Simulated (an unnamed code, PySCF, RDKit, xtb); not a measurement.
**C3H11BOSi: which of the isomers drawn lies lowest?**

A sample of isomers of C3H11BOSi is drawn. Aim: find which of them has the lowest free energy at 298.15 K, then its properties. The sample is small against all isomers, and the most stable one of this formula need not be in it.

Plan: many cheap relaxations first (GFN2-xTB), then density-functional screening, relaxation at B3LYP-D3(BJ)/def2-SVP, vibrations (at GFN2-xTB) and a final energy. The numbers are computed, not measured.

## (1) Possible bonding patterns

Isomers were taken from a list of plausible structures; this is a sample, not all of them. That gives 5 candidates.

| label | SMILES | spin |
| --- | --- | --- |
| c181 | BC[SiH2]COC | singlet |
| c205 | BC[Si@@H](C)OC | singlet |
| c341 | B[Si@@H](C)COC | singlet |
| c466 | B[C@@H](OC)[SiH2]C | singlet |
| c722 | B[Si](C)(C)OC | singlet |

Candidates are built by distance geometry, with a force field where one applies, in up to four conformers (letters a to d).

## (2) Cheap relaxation of all starts

All 19 starts are relaxed the same way. One of them, c466c (taken from a list of positional isomers, embedded by distance geometry and UFF), in full:

start.xyz

```xyz
17
c466c
C      0.799061     0.487172    -2.316064
C      1.835440     2.007111    -3.726324
C      1.289690     0.563716     0.753977
B     -0.726507     0.845208    -2.168618
O      1.557042     1.644157    -2.413428
Si     1.342982    -0.525035    -0.846470
H     -1.485769     0.446057    -2.955726
H     -1.104093     1.502162    -1.292722
H      0.887709    -0.190355    -3.198078
H      2.506785     1.273433    -4.211139
H      0.913333     2.104232    -4.328992
H      2.353533     3.000865    -3.749400
H      0.464652    -1.650123    -0.664635
H      2.768018    -0.972051    -0.992232
H      1.916508     1.469553     0.623244
H      1.624460    -0.016614     1.580040
H      0.214858     0.840252     0.916140
```

Run with:

```
xtb start.xyz --gfn 2 --opt
```

Standard output, shortened:

```text
* xtb version 6.7.1
[...]
          :  # basis functions                  41          :
[...]
          :  # electrons                        36          :
[...]
          :  Hamiltonian                  GFN2-xTB          :
[...]
          :  net charge                          0          :
          :  unpaired electrons                  0          :
[...]
   *** convergence criteria satisfied after 14 iterations ***
[...]
   *** GEOMETRY OPTIMIZATION CONVERGED AFTER 26 ITERATIONS ***
[...]
   *** convergence criteria satisfied after 3 iterations ***
[...]
         ::                     SUMMARY                     ::
         :::::::::::::::::::::::::::::::::::::::::::::::::::::
         :: total energy             -19.027702268410 Eh    ::
         :: gradient norm              0.000772727678 Eh/a0 ::
         :: HOMO-LUMO gap              3.660641898553 eV    ::
         ::.................................................::
         :: SCC energy               -19.236182198989 Eh    ::
         :: -> isotropic ES            0.053550462194 Eh    ::
         :: -> anisotropic ES          0.005185691734 Eh    ::
         :: -> anisotropic XC          0.001040847789 Eh    ::
         :: -> dispersion             -0.010683996318 Eh    ::
         :: repulsion energy           0.208479930579 Eh    ::
         :: add. restraining           0.000000000000 Eh    ::
         :: total charge              -0.000000000000 e     ::
         :::::::::::::::::::::::::::::::::::::::::::::::::::::
[...]
        18        2.0000           -0.3711456             -10.0994 (HOMO)
        19                         -0.2366195              -6.4387 (LUMO)
[...]
          | TOTAL ENERGY              -19.027702268410 Eh   |
          | GRADIENT NORM               0.000772727678 Eh/α |
          | HOMO-LUMO GAP               3.660641898553 eV   |
           -------------------------------------------------
[...]
```

## (3) Distinct minima at GFN2-xTB

19 of the 19 relaxations converged; 5 ended on a minimum already found. 14 distinct structures remain:

| label | start | SMILES after | spin | energy (kcal/mol) |
| --- | --- | --- | --- | --- |
| c205b | drawn | BC[Si@@H](C)OC | singlet | 0.0 |
| c205a | drawn | BC[Si@@H](C)OC | singlet | 0.2 |
| c722a | drawn | B[Si](C)(C)OC | singlet | 15.2 |
| c722c | drawn | B[Si](C)(C)OC | singlet | 15.5 |
| c466c | drawn | B[C@@H](OC)[SiH2]C | singlet | 34.1 |
| c466d | drawn | B[C@@H](OC)[SiH2]C | singlet | 34.4 |
| c466a | drawn | B[C@@H](OC)[SiH2]C | singlet | 34.4 |
| c181a | drawn | BC[SiH2]COC | singlet | 35.4 |
| c181b | drawn | BC[SiH2]COC | singlet | 35.4 |
| c181d | drawn | BC[SiH2]COC | singlet | 35.8 |
| c181c | drawn | BC[SiH2]COC | singlet | 35.9 |
| c341b | drawn | B[Si@@H](C)COC | singlet | 47.7 |
| c341c | drawn | B[Si@@H](C)COC | singlet | 49.4 |
| c341d | drawn | B[Si@@H](C)COC | singlet | 49.8 |

## (4) Screening with a density functional

A choice of the minima (the low ones first, few conformers of a pattern, up to a cap) and the lowest that fell apart get a single point at r2SCAN-D4/def2-SVP on the tight-binding geometry, and one at HF/STO-3G for comparison. The lowest singlets are also tried as triplets at the same geometry (label ending in t). Within 40 kcal/mol but not screened, among others: c466a, c181d, c181c. The first, c205b:

input.yaml

```yaml
crystal:
  periodic: [false, false, false]
  atoms:
    - {symbol: C, position_ang: [0.246861, -1.334005, -1.799396]}
    - {symbol: C, position_ang: [2.943528, -0.484912, -0.340042]}
    - {symbol: C, position_ang: [0.613675, 1.950060, 0.752977]}
    - {symbol: B, position_ang: [0.696030, -0.530259, -3.040175]}
    - {symbol: O, position_ang: [0.378633, 0.931668, -0.174278]}
    - {symbol: Si, position_ang: [1.042785, -0.551410, -0.247033]}
    - {symbol: H, position_ang: [1.714319, -0.782440, -3.563972]}
    - {symbol: H, position_ang: [0.044829, 0.350726, -3.451562]}
    - {symbol: H, position_ang: [0.588337, -2.366771, -1.796181]}
    - {symbol: H, position_ang: [-0.827867, -1.335551, -1.634873]}
    - {symbol: H, position_ang: [0.670415, -1.334886, 0.948327]}
    - {symbol: H, position_ang: [3.268067, 0.171653, -1.143680]}
    - {symbol: H, position_ang: [3.371308, -1.464149, -0.527973]}
    - {symbol: H, position_ang: [3.378923, -0.114400, 0.584727]}
    - {symbol: H, position_ang: [1.678432, 2.185361, 0.816459]}
    - {symbol: H, position_ang: [0.068087, 2.835494, 0.425361]}
    - {symbol: H, position_ang: [0.261929, 1.655881, 1.744825]}
basis:
  gaussian: {orbitals: def2-SVP}
hamiltonian: {xc: r2scan, dispersion: d4}
output: {orbitals: {seedname: orbitals}}
scf: {lower_state_search: off}
```

Run with:

```
dft run input.yaml --threads 2 --pin off --max-ram 5220MiB --events-out events.jsonl --progress --plain --runs-dir runs
```

Standard output, shortened:

```text
Warning: RAYON_NUM_THREADS=2 ignored (pool sized by the plan → 2); use --threads N
Functional definition: r2SCAN
  name "r2SCAN"
[...]
1605 factors; their error is unknown
[...]
mean field -13880.75054283 eV, -510.1081737384 hartree, gradient 2.2e-6 eV, S^2 0.000000; 0 other end points of the search recorded, 0 dependent functions left out
reference -13880.75055563 eV, -510.1081742087 hartree; 28, 28 occupied and 115, 115 virtual orbitals, 1605 factors
Total energy: -13880.84855617 eV, -510.1117756623 hartree
Checks for a lower state left out: stability, starts, cluster_reference, orbital_swaps, neighbouring_geometries, increment
```

It took 9 s on 2 threads of Intel Xeon at 2.50GHz (Skylake/Cascade Lake), shared host; peak memory 0.19 GiB.

Relative energies in kcal/mol, each column from its lowest structure that stays in one piece:

| label | SMILES | spin | GFN2-xTB | HF/STO-3G | r2SCAN-D4/def2-SVP |
| --- | --- | --- | --- | --- | --- |
| c205a | BC[Si@@H](C)OC | singlet | 0.2 | 0.0 | 0.0 |
| c205b | BC[Si@@H](C)OC | singlet | 0.0 | 0.3 | 0.0 |
| c722c | B[Si](C)(C)OC | singlet | 15.5 | 7.9 | 14.2 |
| c722a | B[Si](C)(C)OC | singlet | 15.2 | 8.5 | 14.9 |
| c181b | BC[SiH2]COC | singlet | 35.4 | 20.4 | 40.7 |
| c181a | BC[SiH2]COC | singlet | 35.4 | 20.2 | 40.8 |
| c466c | B[C@@H](OC)[SiH2]C | singlet | 34.1 | 23.1 | 41.1 |
| c466d | B[C@@H](OC)[SiH2]C | singlet | 34.4 | 23.1 | 42.0 |
| c722ct | B[Si](C)(C)OC | triplet | – | – | 73.7 |
| c205at | BC[Si@@H](C)OC | triplet | – | – | 108.3 |

## (5) Relaxing the best candidates

3 candidates are relaxed at B3LYP-D3(BJ)/def2-SVP (chosen among the lowest in one piece, one conformer a pattern). The first, c205a:

input.yaml

```yaml
crystal:
  periodic: [false, false, false]
  atoms:
    - {symbol: C, position_ang: [1.149955, 0.960607, 0.923061]}
    - {symbol: C, position_ang: [0.322613, -0.628142, -1.687395]}
    - {symbol: C, position_ang: [2.170937, -2.388096, 1.566954]}
    - {symbol: B, position_ang: [0.138811, 2.076211, 0.578757]}
    - {symbol: O, position_ang: [1.615625, -1.883526, 0.388280]}
    - {symbol: Si, position_ang: [0.510313, -0.700556, 0.192002]}
    - {symbol: H, position_ang: [-0.748140, 2.318854, 1.303282]}
    - {symbol: H, position_ang: [0.232939, 2.669412, -0.426550]}
    - {symbol: H, position_ang: [1.275943, 0.800338, 1.993964]}
    - {symbol: H, position_ang: [2.138124, 1.117868, 0.490055]}
    - {symbol: H, position_ang: [-0.748687, -1.064573, 0.865500]}
    - {symbol: H, position_ang: [1.263961, -0.399016, -2.177043]}
    - {symbol: H, position_ang: [-0.034706, -1.570688, -2.088189]}
    - {symbol: H, position_ang: [-0.389314, 0.143284, -1.959457]}
    - {symbol: H, position_ang: [2.935334, -3.116292, 1.292739]}
    - {symbol: H, position_ang: [2.628662, -1.592361, 2.159837]}
    - {symbol: H, position_ang: [1.405935, -2.879816, 2.172609]}
basis:
  gaussian:
    orbitals: def2-SVP
hamiltonian:
  xc: {name: B3LYP}
  dispersion: d3bj
scf:
  lower_state_search: off
relax:
  f_tol: 0.006
```

Run with:

```
dft run input.yaml --threads 2 --pin off --max-ram 5220MiB --events-out events.jsonl --progress --plain --runs-dir runs
```

Standard output, shortened:

```text
Warning: RAYON_NUM_THREADS=2 ignored (pool sized by the plan → 2); use --threads N
[...]
Functional definition: B3LYP
  name "B3LYP"
[...]
1568 factors; integrals over basis functions are off by at most 4.3e-4 eV
[...]
mean field -13885.99983340 eV, -510.3010816087 hartree, gradient 3.8e-6 eV, S^2 0.000000; 0 other end points of the search recorded, 0 dependent functions left out
[...]
Atom 13 at    -0.556244     0.130823    -1.908425 Å, force    -0.000225     0.000234    -0.000448 eV/Å
Atom 14 at     2.856803    -3.207913     1.435228 Å, force     0.000513    -0.000058     0.000933 eV/Å
Atom 15 at     2.742053    -1.574674     2.146234 Å, force    -0.000699    -0.001177    -0.000204 eV/Å
Atom 16 at     1.351766    -2.696933     2.251127 Å, force     0.000293    -0.000667    -0.000359 eV/Å
Dipole moment:     0.133219    -0.137059     0.133493 e Å
Checks for a lower state left out: stability, starts, cluster_reference, orbital_swaps, neighbouring_geometries, increment
```

Run time: 3.2 min. Hardware: 2 threads of Intel Xeon at 2.50GHz (Skylake/Cascade Lake), shared host; peak memory 0.36 GiB.

Energy change by step (eV): 0.0000, -0.1166, -0.1306, -0.1324, -0.1445, -0.1459, -0.1471, -0.1473, -0.1474, -0.1474, -0.1474, -0.1475, -0.1475, -0.1475.

After the run. Bond lengths: C1–B4 1.537 Å, C3–O5 1.406 Å, C1–Si6 1.908 Å, C2–Si6 1.866 Å, O5–Si6 1.672 Å, B4–H7 1.210 Å, B4–H8 1.209 Å, C1–H9 1.104 Å, C1–H10 1.103 Å, Si6–H11 1.495 Å, C2–H12 1.102 Å, C2–H13 1.101 Å, C2–H14 1.102 Å, C3–H15 1.101 Å, C3–H16 1.107 Å, C3–H17 1.107 Å. Some angles: B4–C1–Si6 109.4°, C3–O5–Si6 124.9°, C1–Si6–C2 111.9°, C1–Si6–O5 108.8°, C2–Si6–O5 106.6°, C1–B4–H7 121.0°, C1–B4–H8 120.9°, B4–C1–H9 113.8°, B4–C1–H10 114.4°, Si6–C1–H9 104.0°.

## (6) Ranking at B3LYP-D3(BJ)/def2-SVP

| label | spin | r2SCAN-D4/def2-SVP (kcal/mol) | B3LYP-D3(BJ)/def2-SVP, relaxed (kcal/mol) | time |
| --- | --- | --- | --- | --- |
| c205a | singlet | 0.0 | 0.0 | 3.2 min |
| c722c | singlet | 14.2 | 13.3 | 3 min |
| c181b | singlet | 40.7 | 40.6 | 5.2 min |

c205a: Bond lengths: C1–B4 1.537 Å, C3–O5 1.406 Å, C1–Si6 1.908 Å, C2–Si6 1.866 Å, O5–Si6 1.672 Å, B4–H7 1.210 Å, B4–H8 1.209 Å, C1–H9 1.104 Å, C1–H10 1.103 Å, Si6–H11 1.495 Å, C2–H12 1.102 Å, C2–H13 1.101 Å, C2–H14 1.102 Å, C3–H15 1.101 Å, C3–H16 1.107 Å, C3–H17 1.107 Å. Some angles: B4–C1–Si6 109.4°, C3–O5–Si6 124.9°, C1–Si6–C2 111.9°, C1–Si6–O5 108.8°, C2–Si6–O5 106.6°, C1–B4–H7 121.0°, C1–B4–H8 120.9°, B4–C1–H9 113.8°, B4–C1–H10 114.4°, Si6–C1–H9 104.0°.

c722c: Bond lengths: C3–O5 1.403 Å, C1–Si6 1.894 Å, C2–Si6 1.880 Å, B4–Si6 2.018 Å, O5–Si6 1.685 Å, B4–H7 1.208 Å, B4–H8 1.210 Å, C1–H9 1.102 Å, C1–H10 1.102 Å, C1–H11 1.103 Å, C2–H12 1.101 Å, C2–H13 1.102 Å, C2–H14 1.102 Å, C3–H15 1.108 Å, C3–H16 1.102 Å, C3–H17 1.108 Å. Some angles: C3–O5–Si6 124.4°, C1–Si6–C2 109.9°, C1–Si6–B4 108.3°, C1–Si6–O5 109.5°, C2–Si6–B4 112.1°, C2–Si6–O5 104.7°, B4–Si6–O5 112.3°, O5–C3–H15 112.1°, O5–C3–H16 109.1°, O5–C3–H17 112.4°.

c181b: Bond lengths: C1–B4 1.538 Å, C2–O5 1.412 Å, C3–O5 1.403 Å, C1–Si6 1.907 Å, C2–Si6 1.899 Å, B4–H7 1.210 Å, B4–H8 1.209 Å, C1–H9 1.103 Å, C1–H10 1.101 Å, Si6–H11 1.491 Å, Si6–H12 1.494 Å, C2–H13 1.111 Å, C2–H14 1.111 Å, C3–H15 1.100 Å, C3–H16 1.109 Å, C3–H17 1.109 Å. Some angles: B4–C1–Si6 106.8°, C2–O5–C3 114.0°, O5–C2–Si6 107.2°, C1–Si6–C2 108.1°, C1–B4–H7 120.6°, C1–B4–H8 121.2°, B4–C1–H9 114.3°, B4–C1–H10 115.4°, Si6–C1–H9 100.7°, Si6–C1–H10 107.0°.

## (7) Are they minima? Harmonic frequencies

The lowest few in one piece go on as finalists. In this search the thermal terms come from GFN2-xTB at its own nearest minimum. The first, c205a:

start.xyz

```xyz
17
c205a
C      1.162497     0.910322     0.908834
C      0.269974    -0.567810    -1.697037
C      2.179164    -2.355299     1.599746
B      0.180668     2.041476     0.562829
O      1.716866    -1.895286     0.353846
Si     0.543661    -0.723395     0.141836
H     -0.797438     2.246525     1.244174
H      0.323880     2.702214    -0.439937
H      1.226395     0.690049     1.988536
H      2.171726     1.034994     0.480948
H     -0.701239    -1.144804     0.854547
H      1.175875    -0.182939    -2.191779
H      0.021898    -1.543843    -2.142302
H     -0.556244     0.130823    -1.908425
H      2.856803    -3.207913     1.435228
H      2.742053    -1.574674     2.146234
H      1.351766    -2.696933     2.251127
```

Run with:

```
xtb start.xyz --gfn 2 --ohess tight
```

Standard output, shortened:

```text
[...]
         ::                     SUMMARY                     ::
         :::::::::::::::::::::::::::::::::::::::::::::::::::::
         :: total energy             -19.081750618728 Eh    ::
         :: gradient norm              0.000089838899 Eh/a0 ::
         :: HOMO-LUMO gap              4.302228760397 eV    ::
         ::.................................................::
         :: SCC energy               -19.308784382810 Eh    ::
         :: -> isotropic ES            0.055354066623 Eh    ::
         :: -> anisotropic ES          0.008823047648 Eh    ::
         :: -> anisotropic XC          0.002655930413 Eh    ::
         :: -> dispersion             -0.010268114500 Eh    ::
         :: repulsion energy           0.227033764081 Eh    ::
         :: add. restraining           0.000000000000 Eh    ::
         :: total charge               0.000000000000 e     ::
         :::::::::::::::::::::::::::::::::::::::::::::::::::::
[...]
          | TOTAL ENERGY              -19.081750618730 Eh   |
          | TOTAL ENTHALPY            -18.936869480971 Eh   |
          | TOTAL FREE ENERGY         -18.983647654701 Eh   |
          | GRADIENT NORM               0.000089824894 Eh/α |
[...]
```

## (8) Thermal terms of the finalists

As xtb prints them, at 298.15 K, with its own treatment of low modes:

| label | SMILES | spin | lowest mode (cm⁻¹) | zero-point (kcal/mol) | G − E (kcal/mol) |
| --- | --- | --- | --- | --- | --- |
| c205a | BC[Si@@H](C)OC | singlet | 46 | 83.8 | 61.6 |
| c722c | B[Si](C)(C)OC | singlet | 77 | 84.5 | 61.8 |
| c181b | BC[SiH2]COC | singlet | 35 | 82.3 | 60.6 |

## (9) The final energy

Each finalist gets a single point at CCSD(T)/def2-SVP + MP2/def2-TZVPP - MP2/def2-SVP.

c205a, CCSD(T)/def2-SVP:

input.yaml

```yaml
crystal:
  periodic: [false, false, false]
  atoms:
    - {symbol: C, position_ang: [1.162497, 0.910322, 0.908834]}
    - {symbol: C, position_ang: [0.269974, -0.567810, -1.697037]}
    - {symbol: C, position_ang: [2.179164, -2.355299, 1.599746]}
    - {symbol: B, position_ang: [0.180668, 2.041476, 0.562829]}
    - {symbol: O, position_ang: [1.716866, -1.895286, 0.353846]}
    - {symbol: Si, position_ang: [0.543661, -0.723395, 0.141836]}
    - {symbol: H, position_ang: [-0.797438, 2.246525, 1.244174]}
    - {symbol: H, position_ang: [0.323880, 2.702214, -0.439937]}
    - {symbol: H, position_ang: [1.226395, 0.690049, 1.988536]}
    - {symbol: H, position_ang: [2.171726, 1.034994, 0.480948]}
    - {symbol: H, position_ang: [-0.701239, -1.144804, 0.854547]}
    - {symbol: H, position_ang: [1.175875, -0.182939, -2.191779]}
    - {symbol: H, position_ang: [0.021898, -1.543843, -2.142302]}
    - {symbol: H, position_ang: [-0.556244, 0.130823, -1.908425]}
    - {symbol: H, position_ang: [2.856803, -3.207913, 1.435228]}
    - {symbol: H, position_ang: [2.742053, -1.574674, 2.146234]}
    - {symbol: H, position_ang: [1.351766, -2.696933, 2.251127]}
basis:
  gaussian:
    orbitals: def2-SVP
correlation:
  method: ccsd_t
  frozen_orbitals: {C: 1, Si: 5, O: 1, B: 1, H: 0}
```

Run with:

```
dft run input.yaml --threads 2 --pin off --max-ram 5220MiB --events-out events.jsonl --progress --plain --runs-dir runs
```

Standard output, shortened:

```text
Warning: RAYON_NUM_THREADS=2 ignored (pool sized by the plan → 2); use --threads N
Functional definition: HF
  name "HF"
[...]
1449 factors; integrals over basis functions are off by at most 1.4e-3 eV
[...]
mean field -13830.72649641 eV, -508.2698239398 hartree, gradient 5.9e-6 eV, S^2 0.000000; 0 other end points of the search recorded, 0 dependent functions left out
10 core orbitals not correlated: weight in the atoms' cores, before any rotation towards them, 1.000 or more for the frozen orbitals, at most 0.000 for the correlated occupied ones
reference -13830.72649641 eV, -508.2698239398 hartree; 18, 18 occupied and 115, 115 virtual orbitals, 1449 factors
second order -21.69858069 eV of doubles, -0.00000000 eV of singles
cycle   1  -23.06297633 eV  change    -1.4e0 eV  update   1.1e-1
[...]
cycle  10  -23.81221925 eV  change   -5.6e-7 eV  update   2.0e-5
perturbative correction -0.65023928 eV, -0.0238958526 hartree
Total energy: -13855.18895493 eV, -509.1688027095 hartree
```

Wall time 86 s (2 threads of Intel Xeon at 2.50GHz (Skylake/Cascade Lake), shared host); peak memory 1.2 GiB.

## (10) c205a at MP2/def2-TZVPP

input.yaml

```yaml
crystal:
  periodic: [false, false, false]
  atoms:
    - symbol: C
      position_ang: [1.162497, 0.910322, 0.908834]
    - symbol: C
      position_ang: [0.269974, -0.567810, -1.697037]
    - symbol: C
      position_ang: [2.179164, -2.355299, 1.599746]
    - symbol: B
      position_ang: [0.180668, 2.041476, 0.562829]
    - symbol: O
      position_ang: [1.716866, -1.895286, 0.353846]
    - symbol: Si
      position_ang: [0.543661, -0.723395, 0.141836]
    - symbol: H
      position_ang: [-0.797438, 2.246525, 1.244174]
    - symbol: H
      position_ang: [0.323880, 2.702214, -0.439937]
    - symbol: H
      position_ang: [1.226395, 0.690049, 1.988536]
    - symbol: H
      position_ang: [2.171726, 1.034994, 0.480948]
    - symbol: H
      position_ang: [-0.701239, -1.144804, 0.854547]
    - symbol: H
      position_ang: [1.175875, -0.182939, -2.191779]
    - symbol: H
      position_ang: [0.021898, -1.543843, -2.142302]
    - symbol: H
      position_ang: [-0.556244, 0.130823, -1.908425]
    - symbol: H
      position_ang: [2.856803, -3.207913, 1.435228]
    - symbol: H
      position_ang: [2.742053, -1.574674, 2.146234]
    - symbol: H
      position_ang: [1.351766, -2.696933, 2.251127]
basis:
  gaussian: {orbitals: def2-TZVPP}
correlation: {method: mp2, frozen_orbitals: {C: 1, Si: 5, O: 1, B: 1, H: 0}}
```

Run with:

```
dft run input.yaml --threads 2 --pin off --max-ram 5220MiB --events-out events.jsonl --progress --plain --runs-dir runs
```

Standard output, shortened:

```text
Warning: RAYON_NUM_THREADS=2 ignored (pool sized by the plan → 2); use --threads N
[... 2 set-up lines as earlier in the session ...]
[...]
2027 factors; integrals over basis functions are off by at most 1.2e-3 eV
[...]
mean field -13840.49602670 eV, -508.6288475559 hartree, gradient 9.9e-7 eV, S^2 0.000000; 0 other end points of the search recorded, 0 dependent functions left out
10 core orbitals not correlated: weight in the atoms' cores, before any rotation towards them, 1.000 or more for the frozen orbitals, at most 0.000 for the correlated occupied ones
reference -13840.49602670 eV, -508.6288475559 hartree; 18, 18 occupied and 323, 323 virtual orbitals, 2027 factors
second order -26.98784929 eV of doubles, -0.00000000 eV of singles
Total energy: -13867.48387598 eV, -509.6206327242 hartree
```

Wall time 46 s (2 threads of Intel Xeon at 2.50GHz (Skylake/Cascade Lake), shared host); peak memory 1.2 GiB.

(Part 1 of 2 ends here.)
